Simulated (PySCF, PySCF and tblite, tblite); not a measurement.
# C₄H₁₁B₂N: a path driven as rotation about a bond, and NMR exchange

How fast is rotation about a bond in C₄H₁₁B₂N (`BCB(N)C(=C)C`), and when do the exchanging lines merge?

Computed with tblite 0.8.0 (tight binding) and PySCF 2.14.0 (DFT, with response routines of our own); each step states its level. Atoms count from 0 throughout.

## (1) The molecule as given

18 atoms, charge 0, multiplicity 1; geometry from: force field or distance geometry start.

Bonds of the start (Å): B0–C1 1.60, B0–H7 1.18, B0–H8 1.18, B2–C4 1.60, B2–N3 1.53, C1–B2 1.58, C1–H10 1.11, C1–H9 1.12, C4–C5 1.35, C4–C6 1.50, C5–H13 1.09, C5–H14 1.08, C6–H15 1.10, C6–H16 1.12, C6–H17 1.11, N3–H11 1.04, N3–H12 1.03.

## (2) GFN2-xTB relaxation, start minimum

The job: settings as JSON, then the geometry in Å.

```
{"job": {"xc": "GFN2-xTB", "basis": "xTB", "kind": "relax"}, "charge": 0, "multiplicity": 1}
B      1.908200    -1.560200     0.222000
C      1.326800    -0.345800     1.081400
B      0.477400     0.651000     0.200400
N      1.078300     2.016900    -0.156000
C     -0.994400     0.264400    -0.297800
C     -1.683700     1.087000    -1.119700
C     -1.598900    -1.047000     0.107000
H      1.654700    -1.654700    -0.924300
H      2.576900    -2.383200     0.740000
H      0.714200    -0.743500     1.932000
H      2.191500     0.197500     1.519700
H      0.423100     2.746900     0.196600
H      1.125600     2.082600    -1.178200
H     -1.269100     2.037500    -1.449900
H     -2.672800     0.830800    -1.471300
H     -1.047800    -1.883800    -0.353500
H     -1.550100    -1.156800     1.217300
H     -2.668700    -1.133200    -0.187200
```

Started as:

```sh
OMP_NUM_THREADS=1 python ens_run.py task.json out
```

The driver reads the study from task.json and runs its stages one after another.

Standard output:

```text
step      E/eV     max force
  0    -530.45709    1.427
  1    -530.54940    0.883
  2    -530.59731    0.602
  3    -530.61293    0.445
  4    -530.62081    0.137
  5    -530.62241    0.122
  6    -530.62472    0.129
  7    -530.62620    0.142
  8    -530.62788    0.092
  9    -530.62915    0.098
 10    -530.63044    0.103
 11    -530.63160    0.084
 12    -530.63267    0.068
 13    -530.63373    0.076
 14    -530.63515    0.098
 15    -530.63737    0.129
 16    -530.64103    0.207
 17    -530.64725    0.339
 18    -530.65765    0.643
 19    -530.67614    0.770
 20    -530.72788    1.235
 21    -530.75741    1.810
 22    -530.84973    2.122
 23    -530.96268    0.942
 24    -531.03655    1.160
 25    -531.10065    0.976
 26    -531.13308    0.967
 27    -531.21398    0.829
 28    -531.24182    1.541
 29    -531.32649    0.486
 30    -531.36903    0.467
 31    -531.41580    0.489
 32    -531.44637    0.551
 33    -531.47126    0.630
 34    -531.49169    0.524
 35    -531.50345    0.305
 36    -531.51120    0.200
 37    -531.51507    0.238
 38    -531.52204    0.247
 39    -531.52709    0.166
 40    -531.52928    0.079
 41    -531.53010    0.072
 42    -531.53076    0.070
 43    -531.53139    0.053
 44    -531.53199    0.048
 45    -531.53259    0.066
 46    -531.53322    0.072
 47    -531.53382    0.058
 48    -531.53433    0.045
 49    -531.53476    0.049
 50    -531.53514    0.066
 51    -531.53547    0.045
 52    -531.53572    0.044
 53    -531.53594    0.042
 54    -531.53617    0.043
 55    -531.53639    0.043
 56    -531.53656    0.032
 57    -531.53668    0.026
 58    -531.53678    0.031
 59    -531.53689    0.028
 60    -531.53700    0.035
 61    -531.53710    0.034
 62    -531.53718    0.025
 63    -531.53725    0.019
 64    -531.53730    0.016
 65    -531.53735    0.015
 66    -531.53741    0.017
 67    -531.53749    0.023
 68    -531.53758    0.023
 69    -531.53766    0.019
 70    -531.53772    0.018
 71    -531.53777    0.021
 72    -531.53782    0.020
 73    -531.53788    0.018
 74    -531.53792    0.014
 75    -531.53796    0.014
 76    -531.53800    0.015
 77    -531.53804    0.013
 78    -531.53807    0.012
 79    -531.53810    0.011
 80    -531.53814    0.015
 81    -531.53820    0.024
 82    -531.53831    0.032
 83    -531.53847    0.035
 84    -531.53870    0.046
 85    -531.53903    0.055
 86    -531.53952    0.056
 87    -531.54031    0.073
 88    -531.54159    0.101
 89    -531.54333    0.106
 90    -531.53495    0.521
 91    -531.54651    0.154
 92    -531.54845    0.098
 93    -531.54969    0.346
 94    -531.55311    0.113
 95    -531.55522    0.101
 96    -531.56286    0.369
 97    -531.56786    0.135
 98    -531.57262    0.173
 99    -531.57622    0.452
100    -531.58540    0.138
101    -531.59051    0.165
102    -531.59007    0.538
103    -531.60099    0.145
104    -531.60376    0.133
105    -531.60802    0.231
106    -531.60956    0.118
107    -531.61157    0.072
108    -531.61404    0.080
109    -531.61666    0.105
110    -531.61842    0.109
111    -531.62016    0.095
112    -531.62211    0.092
113    -531.62347    0.093
114    -531.62425    0.062
115    -531.62463    0.036
116    -531.62483    0.030
117    -531.62500    0.032
118    -531.62520    0.034
119    -531.62535    0.034
120    -531.62550    0.037
121    -531.62569    0.040
122    -531.62598    0.045
123    -531.62638    0.064
124    -531.62684    0.068
125    -531.62723    0.057
126    -531.62754    0.039
127    -531.62786    0.040
128    -531.62826    0.047
129    -531.62875    0.055
130    -531.62928    0.058
131    -531.62982    0.062
132    -531.63041    0.066
133    -531.63116    0.071
134    -531.63221    0.080
135    -531.63352    0.095
136    -531.63497    0.084
137    -531.63617    0.086
138    -531.63701    0.090
139    -531.63804    0.066
140    -531.63913    0.110
141    -531.63976    0.103
142    -531.64069    0.069
143    -531.64157    0.056
144    -531.64268    0.061
145    -531.64364    0.071
146    -531.64438    0.098
147    -531.64526    0.065
148    -531.64618    0.061
149    -531.64685    0.051
150    -531.64762    0.061
151    -531.64822    0.056
152    -531.64887    0.055
153    -531.64955    0.051
154    -531.65013    0.069
155    -531.65068    0.058
156    -531.65113    0.064
157    -531.65164    0.063
158    -531.65225    0.060
159    -531.65305    0.056
160    -531.65370    0.060
161    -531.65434    0.050
162    -531.65492    0.054
163    -531.65549    0.058
164    -531.65600    0.051
165    -531.65651    0.047
166    -531.65689    0.032
167    -531.65710    0.030
168    -531.65730    0.029
169    -531.65750    0.034
170    -531.65772    0.034
171    -531.65795    0.038
172    -531.65819    0.034
173    -531.65848    0.041
174    -531.65884    0.046
175    -531.65924    0.044
176    -531.65960    0.046
177    -531.65991    0.039
178    -531.66021    0.035
179    -531.66051    0.037
180    -531.66085    0.044
181    -531.66119    0.080
182    -531.66159    0.047
183    -531.66217    0.059
184    -531.66330    0.063
185    -531.66381    0.073
186    -531.66434    0.045
187    -531.66487    0.038
188    -531.66514    0.037
189    -531.66540    0.028
190    -531.66557    0.024
191    -531.66570    0.022
192    -531.66577    0.021
193    -531.66583    0.024
194    -531.66587    0.015
195    -531.66593    0.013
196    -531.66596    0.016
197    -531.66600    0.014
198    -531.66603    0.011
199    -531.66606    0.010
200    -531.66609    0.011
201    -531.66611    0.011
202    -531.66614    0.009
203    -531.66615    0.008
204    -531.66617    0.009
205    -531.66618    0.009
206    -531.66620    0.009
207    -531.66622    0.009
208    -531.66624    0.010
209    -531.66626    0.011
210    -531.66629    0.013
211    -531.66632    0.014
212    -531.66636    0.014
213    -531.66640    0.018
214    -531.66647    0.026
215    -531.66658    0.031
216    -531.66673    0.029
217    -531.66689    0.034
218    -531.66706    0.036
219    -531.66726    0.035
220    -531.66754    0.042
221    -531.66792    0.048
222    -531.66844    0.069
223    -531.66911    0.082
224    -531.67001    0.080
225    -531.67089    0.145
226    -531.67189    0.139
227    -531.67358    0.100
228    -531.67459    0.151
229    -531.67565    0.080
230    -531.67630    0.114
231    -531.67711    0.083
232    -531.67768    0.064
233    -531.67848    0.068
234    -531.67916    0.138
235    -531.67980    0.094
236    -531.68040    0.083
237    -531.68123    0.118
238    -531.68173    0.072
239    -531.68243    0.050
240    -531.68279    0.062
241    -531.68310    0.066
242    -531.68329    0.049
243    -531.68342    0.025
244    -531.68352    0.020
245    -531.68360    0.027
246    -531.68368    0.023
247    -531.68374    0.016
248    -531.68379    0.016
249    -531.68383    0.021
250    -531.68387    0.020
251    -531.68390    0.012
252    -531.68392    0.011
253    -531.68394    0.010
254    -531.68396    0.012
255    -531.68397    0.010
256    -531.68398    0.007
257    -531.68399    0.008
258    -531.68400    0.006
259    -531.68400    0.006
260    -531.68401    0.005
261    -531.68401    0.005
262    -531.68402    0.005
263    -531.68402    0.006
264    -531.68402    0.003
265    -531.68403    0.003
266    -531.68403    0.003
267    -531.68403    0.004
268    -531.68403    0.004
269    -531.68403    0.003
270    -531.68403    0.003
```

Gain 1.227 eV; displacement 0.84 Å root mean square.

## (3) Relaxed scan, rotation

The job: settings as JSON, then the geometry in Å.

```
{"job": {"xc": "GFN2-xTB", "basis": "xTB", "coordinate": [["t", [1, 2, 4, 5], 0.25], ["t", [1, 2, 4, 6], 0.25], ["t", [3, 2, 4, 5], 0.25], ["t", [3, 2, 4, 6], 0.25]], "kind": "drive"}, "charge": 0, "multiplicity": 1}
B      1.985147    -1.355598     0.451906
C      1.267969    -0.162923     1.146965
B      0.416658     0.589780     0.011022
N      1.038930     1.552728    -0.766048
C     -1.106430     0.272312    -0.233140
C     -1.994500     1.229703    -0.486794
C     -1.555169    -1.160524    -0.152190
H      3.009791    -1.189392    -0.094116
H      1.500800    -2.421984     0.427806
H      0.599233    -0.476004     1.946479
H      1.977620     0.556342     1.555229
H      0.568925     2.059927    -1.497125
H      2.009500     1.802127    -0.674054
H     -1.713149     2.269447    -0.535584
H     -3.044533     1.023537    -0.635899
H     -0.996584    -1.766020    -0.864591
H     -1.353960    -1.559383     0.840317
H     -2.619008    -1.257757    -0.361685
```

Standard output:

```text
point  coordinate     E/eV
  0     64.900     -531.67414
  1     79.900     -531.65962
  2     95.100     -531.65896
  3    110.100     -531.66691
  4    125.000     -531.67023
  5    139.900     -531.65680
  6    154.800     -531.63479
  7    169.800     -531.61090
  8    185.100     -531.60862
  9    200.000     -531.60931
 10    215.100     -531.61798
 11    230.100     -531.62383
```

The highest point is number 8, 1.5 kcal/mol above the first.

## (4) Nudged elastic band, leg 1

Changed since step 3:

```diff
@@ -1,2 +1,2 @@
-{"job": {"xc": "GFN2-xTB", "basis": "xTB", "coordinate": [["t", [1, 2, 4, 5], 0.25], ["t", [1, 2, 4, 6], 0.25], ["t", [3, 2, 4, 5], 0.25], ["t", [3, 2, 4, 6], 0.25]], "kind": "drive"}, "charge": 0, "multiplicity": 1}
+{"job": {"xc": "GFN2-xTB", "basis": "xTB", "kind": "neb"}, "charge": 0, "multiplicity": 1}
 B      1.985147    -1.355598     0.451906
```

Standard output:

```text
image   E - E0 / eV
  0       0.0000
  1       0.0095
  2       0.0276
  3       0.0344
  4       0.0228
  5       0.0183
  6       0.0110
```

The highest point is number 3, 0.8 kcal/mol above the first.

## (5) Saddle search, leg 1

The job: settings as JSON, then the geometry in Å.

```
{"job": {"xc": "GFN2-xTB", "basis": "xTB", "kind": "saddle"}, "charge": 0, "multiplicity": 1}
B      1.977629    -1.444151     0.090137
C      1.346339    -0.329269     0.975858
B      0.407231     0.637726     0.099484
N      0.933540     1.852199    -0.311172
C     -1.081542     0.257251    -0.263921
C     -1.855517     1.011714    -1.042636
C     -1.640047    -1.033414     0.270174
H      2.976681    -1.244754    -0.490986
H      1.473264    -2.497305    -0.014453
H      0.740929    -0.750689     1.776531
H      2.119766     0.293517     1.426571
H      0.421621     2.534000    -0.845047
H      1.879942     2.137374    -0.122219
H     -1.520596     1.941268    -1.473834
H     -2.867982     0.731217    -1.294979
H     -1.083608    -1.869428    -0.149814
H     -1.534978    -1.078624     1.352442
H     -2.692671    -1.148631     0.017863
```

Standard output:

```text
step      E/eV     max force
  0    -531.64958   0.0318
  1    -531.65762   0.1418
  2    -531.65269   0.0263
  3    -531.65650   0.0458
  4    -531.65836   0.0920
  5    -531.65758   0.0244
  6    -531.65903   0.0197
  7    -531.66040   0.0244
  8    -531.66163   0.0273
  9    -531.66246   0.0242
 10    -531.66293   0.0391
 11    -531.66311   0.0030
lowest wavenumbers (cm-1): -38.7 73.9 151.3 178.0 205.0 232.6
```

Point group C1; 1 imaginary mode, 39i cm⁻¹, carried by C5, N3, C6. Steps downhill from it reached both ends.

## (6) Nudged elastic band, leg 2

The job: settings as JSON, then the geometry in Å.

```
{"job": {"xc": "GFN2-xTB", "basis": "xTB", "kind": "neb"}, "charge": 0, "multiplicity": 1}
B      1.974973    -1.332356    -0.217510
C      1.401933    -0.421900     0.906458
B      0.402933     0.615938     0.196761
N      0.841729     1.908459    -0.038544
C     -1.053411     0.201215    -0.240367
C     -1.649339     0.735486    -1.303385
C     -1.766297    -0.862554     0.548952
H      2.968932    -1.042849    -0.767440
H      1.402036    -2.296069    -0.558186
H      0.833542    -0.986615     1.643201
H      2.176694     0.140280     1.427254
H      0.270178     2.615787    -0.469569
H      1.768763     2.232499     0.181185
H     -1.168259     1.481951    -1.914912
H     -2.635951     0.437140    -1.627234
H     -1.214159    -1.798382     0.482783
H     -1.820245    -0.582095     1.600191
H     -2.776143    -1.025790     0.177184
```

Standard output:

```text
image   E - E0 / eV
  0       0.0000
  1       0.0420
  2       0.0812
  3       0.0635
  4       0.0518
  5       0.0297
  6      -0.0026
```

The highest point is number 2, 1.9 kcal/mol above the first.

## (7) Saddle search, leg 2

The job: settings as JSON, then the geometry in Å.

```
{"job": {"xc": "GFN2-xTB", "basis": "xTB", "kind": "saddle"}, "charge": 0, "multiplicity": 1}
B      1.970015    -1.269097    -0.698213
C      1.606599    -0.428357     0.562276
B      0.405951     0.602702     0.299017
N      0.554983     1.927491     0.673257
C     -0.975813     0.103721    -0.281840
C     -1.242088     0.033878    -1.578820
C     -2.000606    -0.343870     0.727977
H      2.892745    -0.987132    -1.363735
H      1.323384    -2.199688    -0.994856
H      1.225016    -1.084114     1.347622
H      2.459119     0.118235     0.966651
H     -0.166693     2.622627     0.573089
H      1.399343     2.302657     1.074619
H     -0.514707     0.322040    -2.320097
H     -2.187150    -0.325915    -1.959219
H     -1.680372    -1.286147     1.172441
H     -2.094461     0.384347     1.532492
H     -2.975267    -0.493377     0.267338
```

Standard output:

```text
step      E/eV     max force
  0    -531.59183   0.0400
  1    -531.60077   0.0781
  2    -531.59764   0.0335
  3    -531.60191   0.0397
  4    -531.60574   0.0475
  5    -531.60793   0.0842
  6    -531.60964   0.0394
  7    -531.61216   0.0440
  8    -531.61431   0.0477
  9    -531.61643   0.0535
 10    -531.61843   0.1342
 11    -531.61735   0.0261
 12    -531.61909   0.0187
 13    -531.62078   0.0270
 14    -531.62245   0.0297
 15    -531.62416   0.0318
 16    -531.62605   0.0175
 17    -531.62790   0.0489
 18    -531.62687   0.0093
 19    -531.62801   0.0194
 20    -531.62886   0.0282
 21    -531.62971   0.0112
 22    -531.63065   0.0362
 23    -531.63012   0.0050
 24    -531.63066   0.0122
 25    -531.63112   0.0122
 26    -531.63160   0.0111
 27    -531.63184   0.0385
 28    -531.63179   0.0041
lowest wavenumbers (cm-1): -30.1 44.3 128.6 132.6 161.9 200.6
```

Point group C1; 1 imaginary mode, 30i cm⁻¹, carried by C6, C5, N3. Steps downhill from it reached both ends.

## (8) Shieldings, start: CAM-B3LYP/pcSseg-1

The job: settings as JSON, then the geometry in Å.

```
{"job": {"kind": "nmr", "xc": "CAM-B3LYP", "basis": "pcSseg-1", "pop": false}, "charge": 0, "multiplicity": 1}
B      1.985147    -1.355598     0.451906
C      1.267969    -0.162923     1.146965
B      0.416658     0.589780     0.011022
N      1.038930     1.552728    -0.766048
C     -1.106430     0.272312    -0.233140
C     -1.994500     1.229703    -0.486794
C     -1.555169    -1.160524    -0.152190
H      3.009791    -1.189392    -0.094116
H      1.500800    -2.421984     0.427806
H      0.599233    -0.476004     1.946479
H      1.977620     0.556342     1.555229
H      0.568925     2.059927    -1.497125
H      2.009500     1.802127    -0.674054
H     -1.713149     2.269447    -0.535584
H     -3.044533     1.023537    -0.635899
H     -0.996584    -1.766020    -0.864591
H     -1.353960    -1.559383     0.840317
H     -2.619008    -1.257757    -0.361685
```

Standard output:

```text
coarse grid: 14400 points
cycle   1  E = -263.2236759538  dE =  7.794e-01  |g| = 4.711e-01  |ddm| = 3.565e+00
cycle   2  E = -263.2451757821  dE = -2.150e-02  |g| = 4.073e-01  |ddm| = 6.681e-01
cycle   3  E = -263.2821704514  dE = -3.699e-02  |g| = 4.995e-02  |ddm| = 3.078e-01
cycle   4  E = -263.2825913631  dE = -4.209e-04  |g| = 3.054e-02  |ddm| = 5.652e-02
cycle   5  E = -263.2828032658  dE = -2.119e-04  |g| = 3.436e-03  |ddm| = 2.181e-02
cycle   6  E = -263.2828064143  dE = -3.148e-06  |g| = 1.319e-03  |ddm| = 4.226e-03
final grid: 137336 points
cycle   7  E = -263.3333192950  dE = -3.523e-05  |g| = 5.663e-03  |ddm| = 1.723e-02
cycle   8  E = -263.3333200381  dE = -7.431e-07  |g| = 5.547e-03  |ddm| = 6.946e-03
cycle   9  E = -263.3333265250  dE = -6.487e-06  |g| = 5.169e-04  |ddm| = 3.324e-03
cycle  10  E = -263.3333265796  dE = -5.461e-08  |g| = 1.929e-04  |ddm| = 4.717e-04
cycle  11  E = -263.3333265888  dE = -9.217e-09  |g| = 3.534e-05  |ddm| = 1.910e-04
cycle  12  E = -263.3333265891  dE = -3.184e-10  |g| = 1.535e-05  |ddm| = 3.857e-05
converged SCF energy = -263.3333265891

GIAO shielding tensors (ppm)
atom      isotropic    diamagn.    paramagn.     s11        s22        s33       span
  0 B       10.111     191.405    -181.293    -72.328    -28.424    131.086    203.414
  1 C      145.278     254.703    -109.424     81.533    155.009    199.293    117.760
  2 B       58.096     193.640    -135.545     29.401     34.693    110.194     80.794
  3 N      157.073     317.737    -160.663     71.775    194.543    204.902    133.128
  4 C       21.256     261.223    -239.967   -108.209     -1.385    173.362    281.572
  5 C       58.305     252.870    -194.565    -52.437     81.019    146.333    198.770
  6 C      158.316     247.185     -88.869    142.999    150.326    181.623     38.624
  7 H       24.050      30.005      -5.955     16.439     26.832     28.879     12.441
  8 H       23.887      30.218      -6.331     16.021     26.451     29.189     13.167
  9 H       29.299      33.301      -4.002     26.252     29.466     32.178      5.926
 10 H       29.640      31.796      -2.156     26.640     28.354     33.926      7.286
 11 H       27.671      32.680      -5.008     22.493     25.899     34.622     12.128
 12 H       27.922      31.824      -3.902     22.786     26.104     34.877     12.092
 13 H       26.492      32.663      -6.171     23.335     25.452     30.687      7.352
 14 H       26.290      31.263      -4.973     23.787     25.304     29.781      5.994
 15 H       30.053      31.241      -1.188     26.510     28.715     34.935      8.425
 16 H       29.312      31.339      -2.027     25.462     28.789     33.686      8.224
 17 H       29.927      30.564      -0.637     26.329     29.019     34.434      8.105
```

It took 22 s on 1 thread of Arm Neoverse V2, shared host; peak memory 0.89 GiB.

In short: HOMO -8.48 eV, LUMO -0.15 eV; dipole 1.62 D.

[end of part 1 of 2]
